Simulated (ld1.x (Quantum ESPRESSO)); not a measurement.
**Pseudopotential generation for O: ultrasoft, PW91**

Do these settings give a usable potential? It is generated, then checked for transferability, scattering, ghosts and hardness.

Program: ld1.x (Quantum ESPRESSO) 7.5. Reference atom: PW91, scalar-relativistic, spherical and spin-unpolarised. All values are calculated.

### 1 Starting point

Typed settings, in words:

| Quantity | Value |
| --- | --- |
| element | oxygen (O, Z = 8) |
| type | ultrasoft |
| frozen core | [He] |
| valence charge | 6 |
| reference configuration | 2s2 2p2 (charge +2) |
| partial waves | 2s (bound): rcut 0.65, rcutus 0.80 bohr; 2s channel at -2.5 Ry: rcut 0.65, rcutus 0.80 bohr; 2p (bound): rcut 1.45, rcutus 1.70 bohr; 2p channel at 1.35 Ry: rcut 1.45, rcutus 1.70 bohr; 3d channel at -0.15 Ry: rcut 1.50, rcutus 2.05 bohr |
| local potential | all-electron potential smoothed inside 2.00 bohr (lloc = -1) |
| core correction | not asked for |
| augmentation charge | PSQ, radius 0.50 bohr |

An earlier all-electron run gives the scale for the radii.

All-electron outer shells of the reference configuration (PW91, scalar-relativistic, ld1.x):

```tsv
shell	level (eV)	outermost node (bohr)	outermost maximum (bohr)
2s	-58.42	0.27	0.84
2p	-43.37	–	0.74
3d	-7.91	–	2.92
4f	-3.45	–	7.73
```

### 2 Generation

Input file O.in:

```
 &input
   title='O', zed=8., rel=1, dft='PW91', iswitch=3,
   config='[He] 2s2 2p2 3d-2',
   nld=3, rlderiv=2.25, eminld=-6.0, emaxld=5.0, deld=0.02
 /
 &inputp
   pseudotype=3, tm=.true., lloc=-1, rcloc=2.00,
   nlcc=.false.,
   which_augfun='PSQ', rmatch_augfun=0.50,
   file_pseudopw='O.UPF', file_wfcaegen='ae.wfc', file_wfcncgen='nc.wfc', file_beta='beta', file_chi='chi', file_wfcusgen='us.wfc'
 /
5
2S  1  0   2.00   0.00  0.65  0.80  0.0
2S  1  0   0.00  -2.50  0.65  0.80  0.0
2P  2  1   2.00   0.00  1.45  1.70  0.0
2P  2  1   0.00   1.35  1.45  1.70  0.0
3D  3  2  -2.00  -0.15  1.50  2.05  0.0
 &test
   configts(1)='2s2 2p2'
 /
```

Run with:

```sh
ld1.x < O.in > O.out
```

The output, O.out (without the banner and most projector matrices):

```text
     Program LD1 v.7.5

     !!!!!!!!!!!!!!!!!!! WARNING !!!!!!!!!!!!!!!!!!!!!!!
     Message from routine ld1_readin:
     US requires at least two energies per channel 3D
     !!!!!!!!!!!!!!!!!!!!!!!!!!!!!!!!!!!!!!!!!!!!!!!!!!!
     --------------------------- All-electron run ----------------------------

     O
     scalar relativistic calculation

     atomic number is  8.00
     dft =PW91   lsd =0 sic =0 latt =0  beta=0.20 tr2=1.0E-14
     Exchange-correlation= PW91
                           (   1   4   2   2   0   0   0)
     mesh =1095 r(mesh) =  99.04343 a.u. xmin = -7.00 dx = 0.01250
     1 Ry =  13.60569312 eV, c = 137.03599908

     n l     nl                  e(Ry)          e(Ha)          e(eV)
     1 0     1S 1( 2.00)       -41.0281       -20.5141      -558.2161
     2 0     2S 1( 2.00)        -4.2941        -2.1471       -58.4246
     2 1     2P 1( 2.00)        -3.1875        -1.5938       -43.3685

     final scf error:  7.4E-15 reached in  18 iterations

     Etot =    -146.419086 Ry,     -73.209543 Ha,   -1992.133157 eV

     Ekin =     146.312592 Ry,      73.156296 Ha,    1990.684224 eV
     Encl =    -331.597972 Ry,    -165.798986 Ha,   -4511.620254 eV
     Eh   =      53.530477 Ry,      26.765239 Ha,     728.319246 eV
     Exc  =     -14.664183 Ry,      -7.332091 Ha,    -199.516373 eV

     normalization and overlap integrals

     s(1S/1S) =  1.000000  <r> =   0.1993  <r2> =    0.0537  r(max) =   0.1298
     s(2S/2S) =  1.000000  <r> =   1.0285  <r2> =    1.2583  r(max) =   0.8357
     s(2P/2P) =  1.000000  <r> =   1.0011  <r2> =    1.2523  r(max) =   0.7375

     ------------------------ End of All-electron run ------------------------

     --------------------- Generating US pseudopotential ---------------------

      Generating local potential from pseudized AE potential:
      Matching radius rcloc =   2.0000

      Local pseudo, rcloc= 2.005 Estimated cut-off energy=     5.64 Ry
      Wfc-us  2S rcutus= 0.795  Estimated cut-off energy=    69.50 Ry
      Wfc-us  2S rcutus= 0.795  Estimated cut-off energy=    72.46 Ry
      Wfc-us  2P rcutus= 1.683  Estimated cut-off energy=    29.06 Ry
      Wfc-us  2P rcutus= 1.683  Estimated cut-off energy=    24.70 Ry
      Wfc-us  3D rcutus= 2.056  Estimated cut-off energy=    25.96 Ry

     Q pseudized with Bessel functions
     Expected ecutrho=    1494.9806 due to l1=  0   l2=  2

     ------------------- End of pseudopotential generation -------------------

     [... the all-electron block is printed once more ...]


     Computing logarithmic derivative in   2.25766
     Computing logarithmic derivative in   2.25766
     Computing the partial wave expansion
     R is outside the sphere for l=    0 j= 0.00
     R is outside the sphere for l=    0 j= 0.00
     R is outside the sphere for l=    1 j= 0.00
     R is outside the sphere for l=    1 j= 0.00
     R is outside the sphere for l=    2 j= 0.00

     ---------------------- Testing the pseudopotential ----------------------

     O
     scalar relativistic calculation

     atomic number is  8.00   valence charge is  6.00
     dft =PW91   lsd =0 sic =0 latt =0  beta=0.20 tr2=1.0E-14
     mesh =1095 r(mesh) =  99.04343 xmin = -7.00 dx = 0.01250

     n l     nl             e AE (Ry)        e PS (Ry)    De AE-PS (Ry)
     1 0     2S   1( 2.00)       -4.29413       -4.29413       -0.00000
     2 1     2P   1( 2.00)       -3.18753       -3.18753       -0.00000

     eps = 7.5E-15  iter =  5

     Etot =    -146.419086 Ry,     -73.209543 Ha,   -1992.133157 eV
     Etotps =   -27.976094 Ry,     -13.988047 Ha,    -380.634155 eV

     Ekin =       8.867259 Ry,       4.433629 Ha,     120.645203 eV
     Encl =     -44.804120 Ry,     -22.402060 Ha,    -609.591102 eV
     Ehrt =      14.333135 Ry,       7.166567 Ha,     195.012232 eV
     Ecxc =      -4.528284 Ry,      -2.264142 Ha,     -61.610443 eV
     Epseu=      -1.844084 Ry,      -0.922042 Ha,     -25.090044 eV

     ---------------------- End of pseudopotential test ----------------------
```

Run time: 0.85 s. Hardware: 1 thread, shared host. (Generation and the later configuration tests together.)

All-electron and pseudo partial waves u(r) = r·R(r), from the program's wave files:

| r (bohr) | 2s AE | 2s PS | 2p AE | 2p PS |
| --- | --- | --- | --- | --- |
| 0.103 | -0.4646 | 0.1701 | 0.1317 | 0.0205 |
| 0.205 | -0.2510 | 0.3388 | 0.3637 | 0.0790 |
| 0.308 | 0.1243 | 0.5070 | 0.5844 | 0.1698 |
| 0.410 | 0.4689 | 0.6659 | 0.7535 | 0.2813 |
| 0.513 | 0.7328 | 0.8092 | 0.8698 | 0.4035 |
| 0.615 | 0.9040 | 0.9229 | 0.9359 | 0.5214 |
| 0.718 | 0.9970 | 0.9984 | 0.9608 | 0.6257 |
| 0.820 | 1.0268 | 1.0268 | 0.9533 | 0.7054 |
| 0.923 | 1.0114 | 1.0114 | 0.9223 | 0.7566 |
| 1.025 | 0.9654 | 0.9654 | 0.8757 | 0.7765 |
| 1.128 | 0.8998 | 0.8998 | 0.8187 | 0.7678 |
| 1.230 | 0.8243 | 0.8243 | 0.7568 | 0.7354 |
| 1.332 | 0.7447 | 0.7447 | 0.6929 | 0.6865 |
| 1.435 | 0.6645 | 0.6645 | 0.6286 | 0.6278 |
| 1.538 | 0.5873 | 0.5873 | 0.5664 | 0.5666 |
| 1.640 | 0.5157 | 0.5157 | 0.5080 | 0.5080 |
| 1.743 | 0.4493 | 0.4493 | 0.4529 | 0.4529 |
| 1.845 | 0.3900 | 0.3900 | 0.4026 | 0.4026 |
| 1.948 | 0.3365 | 0.3365 | 0.3563 | 0.3563 |
| 2.050 | 0.2896 | 0.2896 | 0.3148 | 0.3148 |
| 2.153 | 0.2482 | 0.2482 | 0.2772 | 0.2772 |
| 2.255 | 0.2125 | 0.2125 | 0.2439 | 0.2439 |
| 2.358 | 0.1812 | 0.1812 | 0.2139 | 0.2139 |
| 2.460 | 0.1544 | 0.1544 | 0.1876 | 0.1876 |
| 2.562 | 0.1314 | 0.1314 | 0.1642 | 0.1642 |
| 2.665 | 0.1113 | 0.1113 | 0.1432 | 0.1432 |

### 3 Configuration tests

Input file O.test.in:

```
 &input
   title='O', zed=8., rel=1, dft='PW91', iswitch=2,
   config='[He] 2s2 2p2 3d-2'
 /
 &test
   file_pseudo='O.UPF', nconf=8,
   configts(1)='2s2 2p2',
   configts(2)='2s2 2p4',
   configts(3)='2s2 2p3',
   configts(4)='2s2 2p1',
   configts(5)='2s1 2p4',
   configts(6)='2s2 2p0',
   configts(7)='2s2 2p4.3',
   configts(8)='2s0 2p6'
 /
```

Run with:

```sh
ld1.x < O.test.in > O.test.out
```

O.test.out, the pseudopotential blocks, each with the warnings that came before it:

```text
     ---------------------- Testing the pseudopotential ----------------------

     O
     scalar relativistic calculation

     atomic number is  8.00   valence charge is  6.00
     dft =PW91   lsd =0 sic =0 latt =0  beta=0.20 tr2=1.0E-14
     mesh =1095 r(mesh) =  99.04343 xmin = -7.00 dx = 0.01250

     n l     nl             e AE (Ry)        e PS (Ry)    De AE-PS (Ry)
     1 0     2S   1( 2.00)       -4.29413       -4.29413       -0.00000
     2 1     2P   1( 2.00)       -3.18753       -3.18753       -0.00000

     eps = 5.4E-15  iter =  5

     Etot =    -146.419086 Ry,     -73.209543 Ha,   -1992.133157 eV
     Etotps =   -27.976094 Ry,     -13.988047 Ha,    -380.634155 eV

     Ekin =       8.867259 Ry,       4.433629 Ha,     120.645203 eV
     Encl =     -44.804120 Ry,     -22.402060 Ha,    -609.591102 eV
     Ehrt =      14.333135 Ry,       7.166567 Ha,     195.012232 eV
     Ecxc =      -4.528284 Ry,      -2.264142 Ha,     -61.610443 eV
     Epseu=      -1.844084 Ry,      -0.922042 Ha,     -25.090044 eV

     ---------------------- End of pseudopotential test ----------------------

     ---------------------- Testing the pseudopotential ----------------------

     O
     [...]
     n l     nl             e AE (Ry)        e PS (Ry)    De AE-PS (Ry)
     1 0     2S   1( 2.00)       -1.76448       -1.75572       -0.00876  !
     2 1     2P   1( 4.00)       -0.66966       -0.67084        0.00118

     eps = 5.1E-15  iter = 16

     Etot =    -150.110575 Ry,     -75.055287 Ha,   -2042.358417 eV
     Etotps =   -31.672104 Ry,     -15.836052 Ha,    -430.920933 eV
     dEtot_ae =      -3.691489 Ry
     dEtot_ps =      -3.696010 Ry,   Delta E=       0.004521 Ry

     [...]
     ---------------------- End of pseudopotential test ----------------------

     ---------------------- Testing the pseudopotential ----------------------

     O
     [...]
     n l     nl             e AE (Ry)        e PS (Ry)    De AE-PS (Ry)
     1 0     2S   1( 2.00)       -2.91982       -2.91515       -0.00467
     2 1     2P   1( 3.00)       -1.80472       -1.80768        0.00296

     eps = 3.0E-15  iter = 11

     Etot =    -148.896120 Ry,     -74.448060 Ha,   -2025.834917 eV
     Etotps =   -30.455277 Ry,     -15.227639 Ha,    -414.365154 eV
     dEtot_ae =      -2.477034 Ry
     dEtot_ps =      -2.479183 Ry,   Delta E=       0.002149 Ry

     [...]
     ---------------------- End of pseudopotential test ----------------------

     ---------------------- Testing the pseudopotential ----------------------

     O
     [...]
     n l     nl             e AE (Ry)        e PS (Ry)    De AE-PS (Ry)
     1 0     2S   1( 2.00)       -5.84937       -5.85421        0.00483
     2 1     2P   1( 1.00)       -4.78475       -4.76763       -0.01712  !

     eps = 5.5E-15  iter = 12

     Etot =    -142.449837 Ry,     -71.224918 Ha,   -1938.128762 eV
     Etotps =   -24.013126 Ry,     -12.006563 Ha,    -326.715223 eV
     dEtot_ae =       3.969250 Ry
     dEtot_ps =       3.962968 Ry,   Delta E=       0.006281 Ry

     [...]
     ---------------------- End of pseudopotential test ----------------------

     ---------------------- Testing the pseudopotential ----------------------

     O
     [...]
     n l     nl             e AE (Ry)        e PS (Ry)    De AE-PS (Ry)
     1 0     2S   1( 1.00)       -2.92963       -2.91368       -0.01595  !
     2 1     2P   1( 4.00)       -1.81225       -1.81670        0.00445

     eps = 7.7E-15  iter = 16

     Etot =    -147.779869 Ry,     -73.889935 Ha,   -2010.647552 eV
     Etotps =   -29.353363 Ry,     -14.676682 Ha,    -399.372851 eV
     dEtot_ae =      -1.360783 Ry
     dEtot_ps =      -1.377269 Ry,   Delta E=       0.016486 Ry

     [...]
     ---------------------- End of pseudopotential test ----------------------

     Warning: n=2, l=1 expected 0 nodes, found 1
     ---------------------- Testing the pseudopotential ----------------------

     O
     [...]
     n l     nl             e AE (Ry)        e PS (Ry)    De AE-PS (Ry)
     1 0     2S   1( 2.00)       -7.55726       -7.55511       -0.00215
     2 1     2P   1( 0.00)       -6.56930       -6.52294       -0.04636  !

     eps = 7.1E-15  iter = 27

     Etot =    -136.787287 Ry,     -68.393643 Ha,   -1861.085850 eV
     Etotps =   -18.388900 Ry,      -9.194450 Ha,    -250.193725 eV
     dEtot_ae =       9.631799 Ry
     dEtot_ps =       9.587195 Ry,   Delta E=       0.044605 Ry

     [...]
     ---------------------- End of pseudopotential test ----------------------

     ---------------------- Testing the pseudopotential ----------------------

     O
     [...]
     n l     nl             e AE (Ry)        e PS (Ry)    De AE-PS (Ry)
     1 0     2S   1( 2.00)       -1.47141       -1.46162       -0.00980  !
     2 1     2P   1( 4.30)       -0.38677       -0.38710        0.00033

     eps = 5.6E-15  iter = 15

     Etot =    -150.268265 Ry,     -75.134133 Ha,   -2044.503906 eV
     Etotps =   -31.830035 Ry,     -15.915017 Ha,    -433.069683 eV
     dEtot_ae =      -3.849179 Ry
     dEtot_ps =      -3.853940 Ry,   Delta E=       0.004761 Ry

     [...]
     ---------------------- End of pseudopotential test ----------------------

     ---------------------- Testing the pseudopotential ----------------------

     O
     [...]
     n l     nl             e AE (Ry)        e PS (Ry)    De AE-PS (Ry)
     1 0     2S   1( 0.00)       -1.82925       -1.79947       -0.02979  !
     2 1     2P   1( 6.00)       -0.72889       -0.72818       -0.00070

     eps = 3.7E-15  iter = 14

     Etot =    -147.915327 Ry,     -73.957664 Ha,   -2012.490548 eV
     Etotps =   -29.514991 Ry,     -14.757496 Ha,    -401.571916 eV
     dEtot_ae =      -1.496241 Ry
     dEtot_ps =      -1.538897 Ry,   Delta E=       0.042656 Ry

     [...]
     ---------------------- End of pseudopotential test ----------------------
```

Excitation and ionisation energies from 2s2 2p2, with the error of the potential. A star marks tests that logged a warning.

| valence configuration | charge | ΔE all-electron (eV) | error AE − PS (meV) |
| --- | --- | --- | --- |
| 2s2 2p4 | 0 | -50.225 | +62 |
| 2s2 2p3 | +1 | -33.702 | +29 |
| 2s2 2p1 | +3 | 54.004 | +85 |
| 2s1 2p4 | +1 | -18.514 | +224 |
| 2s2 2p0 * | +4 | 131.047 | +607 |
| 2s2 2p4.3 | -0.3 | -52.371 | +65 |
| 2s0 2p6 | 0 | -20.357 | +580 |

### 4 Scattering by logarithmic derivatives

Taken from the files of the generation run. The phase is arctan(r·u′/u) with u = r·R, unwrapped, with energies in Ry. A pole is an energy at which the radial function vanishes at the test radius. The pseudo phase is shifted by a multiple of π to meet the all-electron one at the reference energy. Levels narrower than the energy grid can be missing from the poles. Left out: s, where the overlap operator is not positive , so their phases aren't trusted. The last column is the largest difference on the grid between −1 and +1 Ry.

| channel | radius (bohr) | reference (Ry) | poles AE | poles PS | window around the reference with phases within 0.05 rad (Ry) | largest difference near zero (rad) |
| --- | --- | --- | --- | --- | --- | --- |
| p | 2.26 | -3.19 | -3.02, 3.34 | -3.02, 3.40 | the whole range | 0.013 |
| d | 2.26 | -0.15 | 2.04 | 2.09 | below 4.1 | 0.002 |

Phases (rad) along the scan:

| E (Ry) | p AE | p PS | d AE | d PS |
| --- | --- | --- | --- | --- |
| -6.00 | 1.351 | 1.351 | 1.376 | 1.376 |
| -5.48 | 1.333 | 1.334 | 1.366 | 1.366 |
| -4.96 | 1.309 | 1.310 | 1.353 | 1.353 |
| -4.44 | 1.271 | 1.272 | 1.338 | 1.339 |
| -3.92 | 1.190 | 1.192 | 1.320 | 1.320 |
| -3.40 | 0.559 | 0.563 | 1.297 | 1.297 |
| -2.88 | -1.669 | -1.668 | 1.266 | 1.266 |
| -2.36 | -1.815 | -1.813 | 1.223 | 1.223 |
| -1.84 | -1.905 | -1.902 | 1.157 | 1.158 |
| -1.32 | -2.014 | -2.010 | 1.045 | 1.046 |
| -0.80 | -2.200 | -2.193 | 0.810 | 0.811 |
| -0.28 | -2.611 | -2.599 | 0.187 | 0.187 |
| 0.24 | -3.464 | -3.454 | -0.792 | -0.792 |
| 0.76 | -4.121 | -4.120 | -1.245 | -1.243 |
| 1.28 | -4.397 | -4.397 | -1.431 | -1.428 |
| 1.80 | -4.533 | -4.532 | -1.534 | -1.530 |
| 2.32 | -4.614 | -4.613 | -1.607 | -1.600 |
| 2.84 | -4.670 | -4.668 | -1.669 | -1.657 |
| 3.36 | -4.714 | -4.710 | -1.733 | -1.714 |
| 3.88 | -4.752 | -4.745 | -1.815 | -1.780 |
| 4.40 | -4.788 | -4.778 | -1.942 | -1.868 |
| 4.92 | -4.827 | -4.810 | -2.206 | -2.015 |

### 5 Cutoff and ghost test in a Bessel basis

A separate test, outside the generator: the pseudo-atom's Hamiltonian at the reference potential is diagonalised in spherical Bessel functions j_l(qr) that vanish at 20 bohr, with q² up to the cutoff.

No cutoffs are read. The overlap operator is not positive in s (lowest eigenvalue -1.557), so the test is not defined there. The ghost test is not conclusive.

### 6 Summary of results

| quantity | value |
| --- | --- |
| cutoffs | not determined |
| bound ghosts | not determined |
| largest test error (AE − PS) | +607 meV, for 2s2 2p0 (this test logged a warning) |
| largest phase difference near zero energy, channels read | 0.013 rad |
| lowest eigenvalue of the overlap (Bessel basis) | -1.557 (s) |
| density cutoff estimated by the generator | 1495 Ry |

In words: The overlap operator is not positive definite in s, so a plane-wave run would break down once the basis is large enough. By total energies transferability is poor: the largest error is 607 meV on 131.0 eV, for 2s2 2p0. No cutoffs are read. Ghosts could not be judged. Near zero energy the phases of the channels with partial waves that could be evaluated agree within 0.013 rad. These are tests on the free atom; a crystal test is still owed.
